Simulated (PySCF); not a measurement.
**C4H9FGe: runs on many settings**

Aim: see how C4H9FGe (`C[C@@H]1[CH2][GeH2][C@@H]1F`) answers to the choice of functional, basis, grid and SCF options.

Programs: PySCF 2.14.0, with density-fitted response routines of our own. Each step states its level of theory. These are calculated values for one molecule, in the gas phase or a continuum, unless marked as measured. Atoms are numbered from 0 throughout.

**1. The starting structure**

15 atoms, charge 0, multiplicity 1; geometry from: GFN2-xTB.

Bonds of the start (Å): C0–C1 1.52, C1–C2 1.54, C2–Ge3 1.99, Ge3–C4 2.00, C4–F5 1.38, C4–C1 1.54, C0–H6 1.09, C0–H7 1.09, C0–H8 1.09, C1–H9 1.09, C2–H10 1.09, C2–H11 1.09, Ge3–H12 1.51, Ge3–H13 1.51, C4–H14 1.10.

**2. Spin-spin couplings: X3LYP/def2-SVPD**

The job: settings as JSON, then the geometry in Å.

```
{"job": {"kind": "j", "xc": "X3LYP", "basis": "def2-SVPD", "scf": {"guess": "sap"}}, "charge": 0, "multiplicity": 1}
C     -1.515291     0.321253    -0.645888
C     -0.608277     0.073504     0.549090
C      0.559864     1.081015     0.571508
Ge     1.725519    -0.217568    -0.391467
C      0.179956    -1.240062     0.372746
F     -0.463910    -2.197024    -0.376720
H     -2.012727     1.284180    -0.550653
H     -0.927447     0.316461    -1.564684
H     -2.271775    -0.456881    -0.718481
H     -1.206269     0.086197     1.465399
H      0.913995     1.255191     1.587632
H      0.312906     2.042592     0.128558
H      1.784949    -0.128473    -1.892962
H      3.122893    -0.503715     0.106588
H      0.401199    -1.708678     1.337422
```

With the program's defaults for keys left out, this is: X3LYP/def2-SVPD indirect spin-spin coupling, non-relativistic, gas phase.

Run with:

```
OMP_NUM_THREADS=1 python probes_run.py task.json out
```

This one command runs all jobs of the session in turn.

Output:

```text
final grid: 117824 points
cycle   1  E = -2283.5835494957  dE =  4.401e+01  |g| = 7.976e+00  |ddm| = 1.049e+02
cycle   2  E = -2130.5342088779  dE =  1.530e+02  |g| = 2.132e+01  |ddm| = 2.616e+02
cycle   3  E = -2293.6507340016  dE = -1.631e+02  |g| = 1.027e+01  |ddm| = 2.214e+02
cycle   4  E = -2323.4774993464  dE = -2.983e+01  |g| = 4.908e+00  |ddm| = 4.589e+01
cycle   5  E = -2318.9691372448  dE =  4.508e+00  |g| = 6.030e+00  |ddm| = 3.213e+01
cycle   6  E = -2333.2051920043  dE = -1.424e+01  |g| = 1.766e+00  |ddm| = 1.653e+01
cycle   7  E = -2333.8349902020  dE = -6.298e-01  |g| = 9.326e-01  |ddm| = 3.860e+00
cycle   8  E = -2334.0055425255  dE = -1.706e-01  |g| = 3.817e-01  |ddm| = 1.877e+00
cycle   9  E = -2334.0404207770  dE = -3.488e-02  |g| = 1.704e-01  |ddm| = 7.634e-01
cycle  10  E = -2334.0455403380  dE = -5.120e-03  |g| = 3.027e-02  |ddm| = 2.147e-01
cycle  11  E = -2334.0456929391  dE = -1.526e-04  |g| = 1.255e-02  |ddm| = 6.700e-02
cycle  12  E = -2334.0457274249  dE = -3.449e-05  |g| = 2.779e-03  |ddm| = 2.231e-02
cycle  13  E = -2334.0457292021  dE = -1.777e-06  |g| = 6.126e-04  |ddm| = 5.734e-03
cycle  14  E = -2334.0457292952  dE = -9.308e-08  |g| = 2.632e-04  |ddm| = 1.335e-03
cycle  15  E = -2334.0457293084  dE = -1.318e-08  |g| = 6.877e-05  |ddm| = 4.069e-04
cycle  16  E = -2334.0457293095  dE = -1.078e-09  |g| = 3.279e-05  |ddm| = 1.595e-04
cycle  17  E = -2334.0457293097  dE = -2.151e-10  |g| = 6.188e-06  |ddm| = 5.095e-05
converged SCF energy = -2334.0457293097

Indirect spin-spin couplings (Hz)
  i      j    bonds     total        FC       PSO       DSO        SD
  0 C    1 C    1     80.430    80.548    -0.394     0.276         -
  0 C    2 C    2     -3.612    -3.546    -0.129     0.063         -
  0 C    4 C    2     -4.990    -4.993    -0.078     0.082         -
  0 C    5 F    3     27.191    27.659    -0.886     0.188     0.230
  0 C    6 H    1    166.523   164.753     0.970     0.800         -
  0 C    7 H    1    158.945   157.075     0.922     0.948         -
  0 C    8 H    1    167.647   165.949     0.863     0.835         -
  0 C    9 H    2     -4.479    -4.480     0.032    -0.032         -
  0 C   10 H    3      8.988     9.075     0.251    -0.338         -
  0 C   11 H    3      8.542     8.369    -0.070     0.244         -
  0 C   12 H    4      0.887     0.879    -0.045     0.052         -
  0 C   13 H    4     -0.252     0.315     0.176    -0.743         -
  0 C   14 H    3      5.538     5.623     0.270    -0.355         -
  1 C    2 C    1     72.625    72.187     0.101     0.336         -
  1 C    4 C    1     77.355    77.287    -0.323     0.391         -
  1 C    5 F    2     41.178    36.803     2.118     0.143     2.114
  1 C    6 H    2     -5.102    -5.206     0.050     0.054         -
  1 C    7 H    2     -6.929    -7.101     0.017     0.155         -
  1 C    8 H    2     -6.149    -6.283     0.056     0.079         -
  1 C    9 H    1    177.241   175.462     0.494     1.286         -
  1 C   10 H    2     -5.880    -6.138     0.116     0.142         -
  1 C   11 H    2     -4.425    -4.717     0.197     0.095         -
  1 C   12 H    3     -1.953    -1.497     0.003    -0.459         -
  1 C   13 H    3      6.172     6.960     0.091    -0.878         -
  1 C   14 H    2     -4.115    -4.246    -0.055     0.186         -
  2 C    4 C    2      7.150     7.067    -0.047     0.129         -
  2 C    5 F    3     39.572    42.296    -2.714    -0.289     0.279
  2 C    6 H    3      4.359     4.198     0.002     0.160         -
  2 C    7 H    3      3.880     3.689    -0.075     0.266         -
  2 C    8 H    3     14.782    14.817     0.289    -0.324         -
  2 C    9 H    2     -2.736    -2.979     0.174     0.069         -
  2 C   10 H    1    173.473   171.271     0.980     1.223         -
  2 C   11 H    1    183.535   181.565     0.771     1.199         -
  2 C   12 H    2      2.772     3.380     0.154    -0.761         -
  2 C   13 H    2      6.133     6.817     0.140    -0.824         -
  2 C   14 H    3      0.075    -0.010     0.079     0.006         -
  4 C    5 F    1   -389.896  -422.854    17.832     1.189    13.937
  4 C    6 H    3     10.254    10.278     0.264    -0.287         -
  4 C    7 H    3      2.914     2.786    -0.176     0.305         -
  4 C    8 H    3      2.814     2.648    -0.001     0.167         -
  4 C    9 H    2     -4.247    -4.406    -0.056     0.214         -
  4 C   10 H    3     -0.172    -0.312     0.039     0.101         -
  4 C   11 H    3     18.415    18.534     0.208    -0.328         -
  4 C   12 H    2      1.319     1.890     0.068    -0.639         -
  4 C   13 H    2      6.398     6.993     0.101    -0.697         -
  4 C   14 H    1    198.440   197.231    -0.377     1.586         -
  5 F    6 H    4      9.314     9.420     1.137    -1.203    -0.040
  5 F    7 H    4      2.235     1.897    -0.229     0.782    -0.214
  5 F    8 H    4      4.762     4.613    -1.075     1.352    -0.127
  5 F    9 H    3      0.503    -0.629     1.738    -0.632     0.027
  5 F   10 H    4     -3.949    -2.280    -0.323    -1.486     0.140
  5 F   11 H    4     15.075    16.342     0.287    -1.449    -0.104
  5 F   12 H    3      3.449     3.135     0.804    -0.319    -0.171
  5 F   13 H    3      7.409     8.827     0.726    -2.123    -0.021
  5 F   14 H    2     68.215    62.263     8.592    -0.244    -2.396
  6 H    7 H    2    -12.274   -12.201     1.901    -1.975         -
  6 H    8 H    2    -12.000   -11.725     1.985    -2.260         -
  6 H    9 H    3      3.327     3.160     0.240    -0.073         -
  6 H   10 H    4     -0.248    -0.165     0.767    -0.850         -
  6 H   11 H    4      0.560    -0.155    -0.916     1.630         -
  6 H   13 H    5     -1.681    -0.105     0.770    -2.346         -
  6 H   14 H    4      0.222     0.600     1.284    -1.662         -
  7 H    8 H    2    -12.858   -12.830     1.756    -1.785         -
  7 H    9 H    3     10.757    11.287     1.888    -2.417         -
  7 H   10 H    4     -0.319     0.094     1.196    -1.608         -
  7 H   11 H    4      0.491    -0.135    -0.449     1.075         -
  7 H   12 H    5      1.861     0.507    -1.223     2.578         -
  7 H   13 H    5     -2.925    -0.186     0.463    -3.202         -
  7 H   14 H    4     -0.781    -0.274     1.266    -1.774         -
  8 H    9 H    3      2.893     2.720     0.202    -0.029         -
  8 H   10 H    4      1.409     1.772     1.280    -1.643         -
  8 H   11 H    4      0.330     0.546     1.141    -1.357         -
  8 H   13 H    5     -1.742    -0.146     0.805    -2.401         -
  8 H   14 H    4     -0.456    -0.295     0.865    -1.026         -
  9 H   10 H    3      6.761     6.168    -0.115     0.708         -
  9 H   11 H    3      0.659     0.702     0.969    -1.012         -
  9 H   12 H    4      0.504     2.015     1.080    -2.590         -
  9 H   13 H    4      2.710     4.199     0.799    -2.287         -
  9 H   14 H    3      6.852     6.200    -0.274     0.927         -
 10 H   11 H    2    -12.808   -13.298     1.961    -1.471         -
 10 H   12 H    3      2.411     5.309     1.040    -3.938         -
 10 H   13 H    3      1.051     1.612     0.086    -0.647         -
 10 H   14 H    4      0.706     0.240    -0.164     0.630         -
 11 H   12 H    3      1.465     2.084     0.197    -0.816         -
 11 H   13 H    3     -0.636     1.461     0.803    -2.900         -
 11 H   14 H    4     -1.754    -1.118     1.298    -1.934         -
 12 H   13 H    2     12.501    16.040     0.682    -4.220         -
 12 H   14 H    3      1.376     4.126     1.013    -3.764         -
 13 H   14 H    3     -0.048     0.444     0.030    -0.522         -
```

Run time: 42 s. Hardware: 1 thread of Intel Xeon 6975P-C, shared host; peak memory 0.93 GiB.

The basis is not made for couplings: without tight functions at the nuclei these values are rough.

Beyond four bonds or across contacts, the largest of 1 Hz or more: H7–H13 -2.9 Hz, H7–H12 1.9 Hz, H8–H13 -1.7 Hz, H6–H13 -1.7 Hz.

Couplings of 1 Hz or more over one to four bonds, nine at most for each number, with means over like pairs (isotopes 13C, 19F, 1H):

```csv
pair,bonds,J (Hz),Fermi contact (Hz),dihedral (°)
C4–F5,1,-389.9,-422.9,–
C4–H14,1,198.4,197.2,–
C2–H11,1,183.5,181.6,–
C1–H9,1,177.2,175.5,–
C2–H10,1,173.5,171.3,–
C0–H6,1,164.4,162.6,–
C0–C1,1,80.4,80.5,–
C1–C4,1,77.4,77.3,–
C1–C2,1,72.6,72.2,–
F5–H14,2,68.2,62.3,–
C1–F5,2,41.2,36.8,–
H10–H11,2,-12.8,-13.3,–
H12–H13,2,12.5,16.0,–
H6–H7,2,-12.4,-12.3,–
C2–C4,2,7.2,7.1,–
C4–H13,2,6.4,7.0,–
C2–H13,2,6.1,6.8,–
C1–H6,2,-6.1,-6.2,–
C2–F5,3,39.6,42.3,–
C0–F5,3,27.2,27.7,-29
C4–H11,3,18.4,18.5,–
C0–H10,3,9.0,9.1,152
C0–H11,3,8.5,8.4,30
C2–H6,3,7.7,7.6,–
F5–H13,3,7.4,8.8,-108
H9–H14,3,6.9,6.2,-27
H9–H10,3,6.8,6.2,29
F5–H11,4,15.1,16.3,–
F5–H6,4,5.4,5.3,–
F5–H10,4,-3.9,-2.3,–
H9–H13,4,2.7,4.2,–
H11–H14,4,-1.8,-1.1,–
```

Means hide unlike values in this fixed geometry: C2–H6 from 3.9 to 14.8 Hz; F5–H6 from 2.2 to 9.3 Hz. They hold only if the pairs exchange fast.

The spin-dipole term was solved for some atoms only; pairs without it lack that part.

The response was solved for the nuclei of C, F, H alone, so couplings that need other nuclei can be missing.

Quadrupole couplings from the field gradients of the same density:

```csv
atom,isotope,eQq/h (MHz),η
Ge3,73Ge,-26.4,0.23
```

**3. Spin-spin couplings: PBE0/aug-cc-pVDZ in water**

Same as in step 2 but for these lines:

```diff
@@ -1,2 +1,2 @@
-{"job": {"kind": "j", "xc": "X3LYP", "basis": "def2-SVPD", "scf": {"guess": "sap"}}, "charge": 0, "multiplicity": 1}
+{"job": {"kind": "j", "xc": "PBE0", "basis": "aug-cc-pVDZ", "solvent": "water", "grid": 1, "scf": {"guess": "huckel"}}, "charge": 0, "multiplicity": 1}
 C     -1.515291     0.321253    -0.645888
```

Method: PBE0/aug-cc-pVDZ indirect spin-spin coupling, non-relativistic, IEF-PCM water.

Output:

```text
final grid: 55688 points
cycle   1  E = -2331.2002097941  dE =  5.948e-01  |g| = 3.723e+00  |ddm| = 1.637e+01
cycle   2  E = -2320.0175777770  dE =  1.118e+01  |g| = 5.581e+00  |ddm| = 6.211e+02
cycle   3  E = -2333.4021512340  dE = -1.338e+01  |g| = 1.634e+00  |ddm| = 6.229e+02
cycle   4  E = -2334.0209178198  dE = -6.188e-01  |g| = 6.865e-01  |ddm| = 5.192e+00
cycle   5  E = -2334.1009112455  dE = -7.999e-02  |g| = 1.062e-01  |ddm| = 1.920e+00
cycle   6  E = -2334.1036631272  dE = -2.752e-03  |g| = 3.994e-02  |ddm| = 3.183e-01
cycle   7  E = -2334.1040451449  dE = -3.820e-04  |g| = 7.656e-03  |ddm| = 1.176e-01
cycle   8  E = -2334.1040591814  dE = -1.404e-05  |g| = 2.267e-03  |ddm| = 2.961e-02
cycle   9  E = -2334.1040603004  dE = -1.119e-06  |g| = 5.228e-04  |ddm| = 8.938e-03
cycle  10  E = -2334.1040603666  dE = -6.619e-08  |g| = 1.424e-04  |ddm| = 2.080e-03
cycle  11  E = -2334.1040603710  dE = -4.433e-09  |g| = 3.016e-05  |ddm| = 4.336e-04
cycle  12  E = -2334.1040603712  dE = -2.251e-10  |g| = 7.339e-06  |ddm| = 1.331e-04
converged SCF energy = -2334.1040603712

Indirect spin-spin couplings (Hz)
  i      j    bonds     total        FC       PSO       DSO        SD
  0 C    1 C    1     74.982    75.125    -0.420     0.277         -
  0 C    2 C    2     -5.072    -5.013    -0.122     0.063         -
  0 C    4 C    2     -5.809    -5.812    -0.079     0.082         -
  0 C    5 F    3     11.061    11.557    -0.923     0.189     0.239
  0 C    6 H    1    142.632   140.946     0.880     0.807         -
  0 C    7 H    1    141.780   139.937     0.882     0.961         -
  0 C    8 H    1    140.866   139.166     0.848     0.852         -
  0 C    9 H    2     -3.434    -3.428     0.027    -0.033         -
  0 C   10 H    3      5.870     5.966     0.242    -0.338         -
  0 C   11 H    3      5.680     5.506    -0.070     0.243         -
  0 C   12 H    4      0.497     0.491    -0.045     0.052         -
  0 C   13 H    4     -0.366     0.229     0.149    -0.744         -
  0 C   14 H    3      3.620     3.713     0.263    -0.356         -
  1 C    2 C    1     72.912    72.513     0.061     0.338         -
  1 C    4 C    1     74.710    74.717    -0.400     0.393         -
  1 C    5 F    2     15.339    10.867     2.138     0.147     2.187
  1 C    6 H    2     -3.771    -3.879     0.054     0.054         -
  1 C    7 H    2     -5.292    -5.460     0.012     0.156         -
  1 C    8 H    2     -4.553    -4.690     0.057     0.079         -
  1 C    9 H    1    142.638   140.994     0.358     1.286         -
  1 C   10 H    2     -5.072    -5.337     0.123     0.142         -
  1 C   11 H    2     -4.205    -4.494     0.193     0.096         -
  1 C   12 H    3     -1.420    -0.937    -0.023    -0.460         -
  1 C   13 H    3      3.455     4.279     0.053    -0.878         -
  1 C   14 H    2     -3.630    -3.765    -0.052     0.187         -
  2 C    4 C    2     -5.426    -5.516    -0.040     0.129         -
  2 C    5 F    3     17.670    20.415    -2.743    -0.288     0.286
  2 C    6 H    3      2.659     2.495     0.004     0.160         -
  2 C    7 H    3      2.818     2.620    -0.067     0.265         -
  2 C    8 H    3      9.292     9.338     0.278    -0.324         -
  2 C    9 H    2     -2.844    -3.081     0.167     0.069         -
  2 C   10 H    1    142.667   140.580     0.860     1.227         -
  2 C   11 H    1    152.547   150.667     0.674     1.206         -
  2 C   12 H    2     -0.694    -0.050     0.117    -0.762         -
  2 C   13 H    2      2.206     2.934     0.097    -0.824         -
  2 C   14 H    3      0.534     0.450     0.078     0.006         -
  4 C    5 F    1   -212.559  -248.464    20.434     1.210    14.262
  4 C    6 H    3      6.245     6.275     0.258    -0.288         -
  4 C    7 H    3      2.281     2.142    -0.165     0.304         -
  4 C    8 H    3      1.662     1.489     0.006     0.167         -
  4 C    9 H    2     -4.107    -4.246    -0.076     0.215         -
  4 C   10 H    3      0.107    -0.025     0.031     0.101         -
  4 C   11 H    3     12.168    12.299     0.198    -0.328         -
  4 C   12 H    2     -1.731    -1.116     0.025    -0.640         -
  4 C   13 H    2      1.996     2.634     0.058    -0.697         -
  4 C   14 H    1    160.675   159.600    -0.514     1.589         -
  5 F    6 H    4      6.700     6.850     1.099    -1.202    -0.047
  5 F    7 H    4      0.480     0.162    -0.259     0.786    -0.209
  5 F    8 H    4      2.370     2.180    -1.053     1.354    -0.111
  5 F    9 H    3     -0.377    -1.417     1.666    -0.627     0.001
  5 F   10 H    4     -3.295    -1.522    -0.433    -1.481     0.141
  5 F   11 H    4      9.169    10.564     0.183    -1.446    -0.131
  5 F   12 H    3      1.951     1.710     0.746    -0.317    -0.189
  5 F   13 H    3      3.512     5.033     0.634    -2.119    -0.036
  5 F   14 H    2     36.990    31.697     8.166    -0.237    -2.637
  6 H    7 H    2    -12.794   -12.725     1.908    -1.977         -
  6 H    8 H    2    -12.461   -12.188     1.986    -2.259         -
  6 H    9 H    3      3.105     2.916     0.267    -0.077         -
  6 H   10 H    4     -0.296    -0.217     0.773    -0.851         -
  6 H   11 H    4      0.489    -0.254    -0.890     1.633         -
  6 H   13 H    5     -1.759    -0.115     0.703    -2.347         -
  6 H   14 H    4      0.265     0.650     1.280    -1.665         -
  7 H    8 H    2    -13.004   -12.989     1.770    -1.784         -
  7 H    9 H    3     10.542    11.098     1.864    -2.420         -
  7 H   10 H    4     -0.484    -0.060     1.186    -1.609         -
  7 H   11 H    4      0.433    -0.227    -0.416     1.077         -
  7 H   12 H    5      1.839     0.433    -1.174     2.580         -
  7 H   13 H    5     -3.089    -0.222     0.335    -3.202         -
  7 H   14 H    4     -0.831    -0.326     1.273    -1.778         -
  8 H    9 H    3      2.717     2.523     0.225    -0.032         -
  8 H   10 H    4      1.505     1.880     1.269    -1.644         -
  8 H   13 H    5     -1.833    -0.172     0.741    -2.402         -
  8 H   14 H    4     -0.459    -0.316     0.888    -1.030         -
  9 H   10 H    3      6.529     5.897    -0.075     0.707         -
  9 H   11 H    3      0.672     0.708     0.979    -1.015         -
  9 H   13 H    4      2.506     4.057     0.737    -2.288         -
  9 H   14 H    3      6.422     5.735    -0.239     0.926         -
 10 H   11 H    2    -12.818   -13.318     1.980    -1.481         -
 10 H   12 H    3      1.982     5.012     0.909    -3.939         -
 10 H   13 H    3      0.838     1.430     0.056    -0.647         -
 10 H   14 H    4      0.591     0.103    -0.144     0.632         -
 11 H   12 H    3      1.253     1.903     0.167    -0.817         -
 11 H   13 H    3     -0.588     1.605     0.707    -2.901         -
 11 H   14 H    4     -1.708    -1.056     1.284    -1.935         -
 12 H   13 H    2      8.114    11.824     0.511    -4.220         -
 12 H   14 H    3      0.802     3.671     0.898    -3.767         -
 13 H   14 H    3     -0.183     0.341    -0.001    -0.522         -
```

It took 36 s on 1 thread of Intel Xeon 6975P-C, shared host; peak memory 0.95 GiB.

This basis has no tight s functions, so the Fermi-contact terms are rough.

Key values: J(C4,F5) -212.6 Hz, J(C4,H14) 160.7 Hz, J(C2,H11) 152.5 Hz (means over like pairs).

(Continued in part 2 of 2.)
